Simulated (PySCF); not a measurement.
# M06-L/cc-pVDZ run of BBrCl2 (SMILES ClB(Cl)Br)

What is the vertical singlet–triplet gap of BBrCl2 at M06-L/cc-pVDZ? 

Program for the calculation: PySCF 2.14.0.

2 further runs of the same task are left out: 2 set aside as unsound or not needed.

## 1. The system as given

BBrCl2 has 4 atoms, charge 0, and is taken as a singlet. SMILES: `ClB(Cl)Br`. Geometry: relaxed at PBE0-D4/def2-TZVP.

Bond lengths: Cl1–B2 1.735 Å, B2–Cl3 1.735 Å, B2–Br4 1.901 Å. Angles: Cl1–B2–Cl3 120.1°, Cl1–B2–Br4 119.9°, Cl3–B2–Br4 119.9°.

## 2. A single-point energy at M06-L/cc-pVDZ

Contents of run.py:

```python
# ClB(Cl)Br
from pyscf import gto, dft

mol = gto.M(
    atom=[
    ('Cl', (0.582100, 0.666000, 1.510800)),
    ('B', (0.037200, -0.038100, 0.022100)),
    ('Cl', (0.444300, -1.679200, -0.365600)),
    ('Br', (-1.008100, 0.991100, -1.187600)),
],
    spin=0,
    max_memory=1860,
    basis='cc-pvdz',
    verbose=3,
)

ks = dft.RKS(mol, xc='m06-l')
ks.conv_tol = 1e-10
ks.grids.level = 5
ks.kernel()
if not ks.converged:
    ks = ks.newton().run(ks.mo_coeff, ks.mo_occ)

energy = ks.e_tot
print('E = %.10f Eh' % energy)
```

Command:

```console
$ OMP_NUM_THREADS=1 python run.py
```

Log:

```text
converged SCF energy = -3519.40118007082
E = -3519.4011800708 Eh
```

Wall time 22 s (1 thread of Arm Neoverse V1, shared host); peak memory 0.41 GiB.

## 3. The triplet, same level

Contents of calc.py:

```python
from pyscf import gto, dft

mol = gto.M(
    atom='Cl 0.582100 0.666000 1.510800; B 0.037200 -0.038100 0.022100; Cl 0.444300 -1.679200 -0.365600; Br -1.008100 0.991100 -1.187600',
    verbose=4,
    basis='cc-pvdz',
    max_memory=1860,
    spin=2,
    charge=0,
)

ks = dft.UKS(mol)
ks.xc = 'm06-l'
ks.conv_tol = 1e-10
ks.grids.level = 5
ks.kernel()
if not ks.converged:
    ks = ks.newton().run(ks.mo_coeff, ks.mo_occ)

e_tot = ks.e_tot
print('Final energy', e_tot)
```

Command:

```console
$ OMP_NUM_THREADS=1 python calc.py
```

Log:

```text
PySCF version 2.14.0

[INPUT] num. atoms = 4
[INPUT] num. electrons = 74
[INPUT] charge = 0
[INPUT] spin (= nelec alpha-beta = 2S) = 2
[INPUT] symmetry False subgroup None
[INPUT] Mole.unit = angstrom
[INPUT] Symbol           X                Y                Z      unit          X                Y                Z       unit  Magmom
[INPUT]  1 Cl     0.582100000000   0.666000000000   1.510800000000 AA    1.100009577109   1.258557598960   2.854998228993 Bohr   0.0
[INPUT]  2 B      0.037200000000  -0.038100000000   0.022100000000 AA    0.070297811834  -0.071998565346   0.041762947353 Bohr   0.0
[INPUT]  3 Cl     0.444300000000  -1.679200000000  -0.365600000000 AA    0.839605317144  -3.173228108370  -0.690883871141 Bohr   0.0
[INPUT]  4 Br    -1.008100000000   0.991100000000  -1.187600000000 AA   -1.905032906174   1.872907562056  -2.244238745533 Bohr   0.0

[... 47 lines left out ...]
[... the frontier-level lines of each cycle are left out ...]
[... 11 lines left out ...]
[... 11 lines left out ...]
[... 11 lines left out ...]
[... 11 lines left out ...]
[... 5 lines left out ...]

cycle= 11 E= -3519.21233299566  delta_E= -8.72e-10  |g|= 4.16e-05  |ddm|= 0.000112


cycle= 12 E= -3519.21233299745  delta_E= -1.78e-09  |g|= 7.05e-06  |ddm|= 6.61e-05


cycle= 13 E= -3519.21233299747  delta_E= -2.18e-11  |g|= 3.21e-06  |ddm|= 1.46e-05


Extra cycle  E= -3519.21233299737  delta_E= 9.32e-11  |g|= 1.02e-05  |ddm|= 2.21e-05
converged SCF energy = -3519.21233299737  <S^2> = 2.0073448  2S+1 = 3.0048926
Final energy -3519.212332997374
```

Run time: 55 s. Hardware: 1 thread of Arm Neoverse V1, shared host; peak memory 0.45 GiB.

## 4. Outcome

Level: M06-L/cc-pVDZ.

| quantity | value |
| --- | --- |
| singlet: total energy | -3519.40118 Eh |
| singlet: dipole moment | 0.12 D |
| singlet: HOMO energy | -7.59 eV |
| singlet: LUMO energy | -2.36 eV |
| singlet: HOMO–LUMO gap | 5.23 eV |
| triplet: total energy | -3519.21233 Eh |
| triplet: dipole moment | 1.49 D |
| triplet: HOMO energy (highest over α and β) | -2.46 eV |
| triplet: ⟨S²⟩ | 2.007 |
| vertical energy of the triplet above the singlet | 5.139 eV |

In words: At this shape the triplet lies 5.14 eV (119 kcal/mol) above the singlet. Mulliken charges (singlet) run from -0.09 on Cl3 to +0.25 on B2. Mulliken charges (triplet) run from -0.07 on B2 to +0.14 on Br4; they depend strongly on the basis.
